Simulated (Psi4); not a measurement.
**SiH4Te (SMILES [SiH3][TeH]) at PBE0/def2-SVP (core potential, sweep point 1)**

Aim: the energy change on altering one bond length of SiH4Te at PBE0/def2-SVP (core potential, sweep point 1), from 2 runs. The job is set up through a Python script.

Program for the calculation: Psi4 1.11.

## (1) The molecule

SiH4Te: 6 atoms, total charge 0, spin state singlet. SMILES: `[SiH3][TeH]`. The coordinates come from a PBE0-D4/def2-TZVP relaxation.

Bond lengths: Si1–Te2 2.494 Å, Si1–H3 1.484 Å, Si1–H4 1.484 Å, Si1–H5 1.484 Å, Te2–H6 1.658 Å. Angles: Si1–Te2–H6 91.7°, Te2–Si1–H3 111.4°, Te2–Si1–H4 104.9°, Te2–Si1–H5 111.4°, H3–Si1–H4 109.9°, H3–Si1–H5 109.3°, H4–Si1–H5 109.9°.

## (2) A single-point energy at PBE0/def2-SVP (core potential, sweep point 1)

The input, run.py:

```python
import psi4

psi4.set_memory(1600000000)
psi4.set_num_threads(1)
psi4.set_output_file('output.dat', False)

molecule = psi4.geometry("""
Si    -0.296600    -0.269700    -0.519700
Te    -0.105900     0.800200     1.725000
H      0.381100    -1.589500    -0.550900
H     -1.754100    -0.446400    -0.735900
H      0.269400     0.597600    -1.582500
H      1.548100     0.843900     1.617900
units angstrom
symmetry c1
""")

options = {'basis': 'def2-SVP', 'puream': True, 'scf_type': 'pk', 'dft_radial_points': 99, 'dft_spherical_points': 590}
psi4.set_options(options)

result, w = psi4.energy('pbe0', molecule=molecule, return_wfn=True)
print(f'total energy {result:.8f} hartree = {result * 27.211386:.5f} eV')
```

Command:

```bash
$ python run.py
```

output.dat:

```text
[...]
    !!!  WARNING: ECP capability is in beta. Please check occupations closely.  !!!
[...]
  Running in c1 symmetry.
[...]
  Nuclear repulsion =  109.024305306250696
[...]
  Multiplicity = 1
[...]
  Nalpha       = 21
  Nbeta        = 21
[...]
    Number of basis functions: 64
[...]
   @RKS iter   1:  -559.59493644294696   -2.23272e+00   6.34636e-03 ADIIS/DIIS
[...]
   @RKS iter   8:  -559.70577343893331   -2.50838e-08   1.51144e-07 DIIS
[...]
    Orbital Energies [Eh]
    ---------------------
    Doubly Occupied:
       1A    -66.260208     2A     -6.314596     3A     -5.354607
       4A     -4.441839     5A     -4.438149     6A     -4.427960
       7A     -3.692819     8A     -3.690774     9A     -3.690499
      10A     -1.620942    11A     -1.619257    12A     -1.610033
      13A     -1.606903    14A     -1.605296    15A     -0.663415
      16A     -0.548110    17A     -0.392738    18A     -0.374694
      19A     -0.358396    20A     -0.313928    21A     -0.237530
[...]
  @RKS Final Energy:  -559.70577343893331
   => Energetics <=
    Nuclear Repulsion Energy =            109.0243053062506959
    One-Electron Energy =               -1087.9713580895945597
    Two-Electron Energy =                 451.9070565049005381
    DFT Exchange-Correlation Energy =     -32.6657771604900873
    Empirical Dispersion Energy =           0.0000000000000000
    VV10 Nonlocal Energy =                  0.0000000000000000
    Total Energy =                       -559.7057734389334200
[...]
 Multipole Moments:
 ------------------------------------------------------------------------------------
     Multipole            Electronic (a.u.)      Nuclear  (a.u.)        Total (a.u.)
 ------------------------------------------------------------------------------------
 L = 1.  Multiply by 2.5417464519 to convert [e a0] to [Debye]
 Dipole X            :          1.3187483           -1.2183312            0.1004170
 Dipole Y            :         18.8366568          -18.9298672           -0.0932104
 Dipole Z            :         39.7696988          -39.9793820           -0.2096832
 Magnitude           :                                                    0.2504771
[...]
```

The script printed:

```text
total energy -559.70577344 hartree = -15230.36985 eV
```

Run time: 18 s. Hardware: 1 thread of Intel Xeon Platinum 8259CL at 2.50GHz (Skylake/Cascade Lake), shared host; peak memory 0.77 GiB.

## (3) The distorted shape

The input, calc.py:

```python
import psi4

psi4.set_memory(1600000000)
psi4.set_num_threads(1)
psi4.set_output_file('psi4.out', False)

mol = psi4.geometry("""
Si    -1.123640    -0.291551    -0.466147
Te    -0.932940     0.778349     1.778553
H     -0.445940    -1.611351    -0.497347
H     -2.581140    -0.468251    -0.682347
H     -0.557640     0.575749    -1.528947
H      1.548100     0.843900     1.617900
units angstrom
symmetry c1
""")

psi4.set_options({
    'basis': 'def2-SVP',
    'reference': 'rks',
    'puream': True,
    'scf_type': 'pk',
    'dft_radial_points': 99,
    'dft_spherical_points': 590,
})

result, w = psi4.energy('pbe0', molecule=mol, return_wfn=True)
print('E =', round(result, 9))
```

Command:

```bash
$ python calc.py
```

psi4.out:

```text
[...]
    !!!  WARNING: ECP capability is in beta. Please check occupations closely.  !!!
[...]
  Running in c1 symmetry.
[...]
  Nuclear repulsion =  106.059206200495979
[...]
  Multiplicity = 1
[...]
  Nalpha       = 21
  Nbeta        = 21
[...]
    Number of basis functions: 64
[...]
   @RKS iter   1:  -559.37993749879683   -2.19395e+00   8.09192e-03 DIIS/ADIIS
[...]
   @RKS iter   9:  -559.62913148812788   -4.49370e-09   1.06583e-07 DIIS
[...]
    Orbital Energies [Eh]
    ---------------------
    Doubly Occupied:
       1A    -66.263127     2A     -6.331472     3A     -5.357558
       4A     -4.460667     5A     -4.454078     6A     -4.442980
       7A     -3.695842     8A     -3.693719     9A     -3.693365
      10A     -1.637088    11A     -1.636352    12A     -1.626494
      13A     -1.621282    14A     -1.619503    15A     -0.649476
      16A     -0.543568    17A     -0.382958    18A     -0.376363
      19A     -0.323249    20A     -0.305147    21A     -0.241597
[...]
  @RKS Final Energy:  -559.62913148812788
   => Energetics <=
    Nuclear Repulsion Energy =            106.0592062004959786
    One-Electron Energy =               -1081.7623106563137299
    Two-Electron Energy =                 448.6512044350186557
    DFT Exchange-Correlation Energy =     -32.5772314673286800
    Empirical Dispersion Energy =           0.0000000000000000
    VV10 Nonlocal Energy =                  0.0000000000000000
    Total Energy =                       -559.6291314881278822
[...]
 Multipole Moments:
 ------------------------------------------------------------------------------------
     Multipole            Electronic (a.u.)      Nuclear  (a.u.)        Total (a.u.)
 ------------------------------------------------------------------------------------
 L = 1.  Multiply by 2.5417464519 to convert [e a0] to [Debye]
 Dipole X            :         -0.1270515           -0.0640294           -0.1910809
 Dipole Y            :         18.7741109          -18.8993697           -0.1252588
 Dipole Z            :         39.8114494          -40.0541260           -0.2426766
 Magnitude           :                                                    0.3333071
[...]
```

The script printed:

```text
E = -559.629131488
```

It took 15 s on 1 thread of Intel Xeon Platinum 8259CL at 2.50GHz (Skylake/Cascade Lake), shared host; peak memory 0.77 GiB.

## (4) What came out

Level: PBE0/def2-SVP (core potential, sweep point 1).

```
                                                          quantity          value
                                         first shape: total energy  -559.70577 Eh
                                        first shape: dipole moment         0.64 D
                                          first shape: HOMO energy       -6.46 eV
                                          first shape: LUMO energy       -0.56 eV
                                        first shape: HOMO–LUMO gap        5.90 eV
                                     distorted shape: total energy  -559.62913 Eh
                                    distorted shape: dipole moment         0.85 D
                                      distorted shape: HOMO energy       -6.57 eV
                                      distorted shape: LUMO energy       -3.53 eV
                                    distorted shape: HOMO–LUMO gap        3.05 eV
energy change with the Te2–H6 bond stretched from 1.658 to 2.487 Å       2.086 eV
```

What this shows: One bond (distorted shape) is far stretched, which a spin-restricted single reference describes badly; a broken-symmetry solution may lie lower. With the Te2–H6 bond stretched from 1.658 to 2.487 Å the energy rises by 2.09 eV (48 kcal/mol). The first shape isn't relaxed at this level, so the change isn't measured from a minimum. A restricted reference can't describe the breaking bond well at this length.
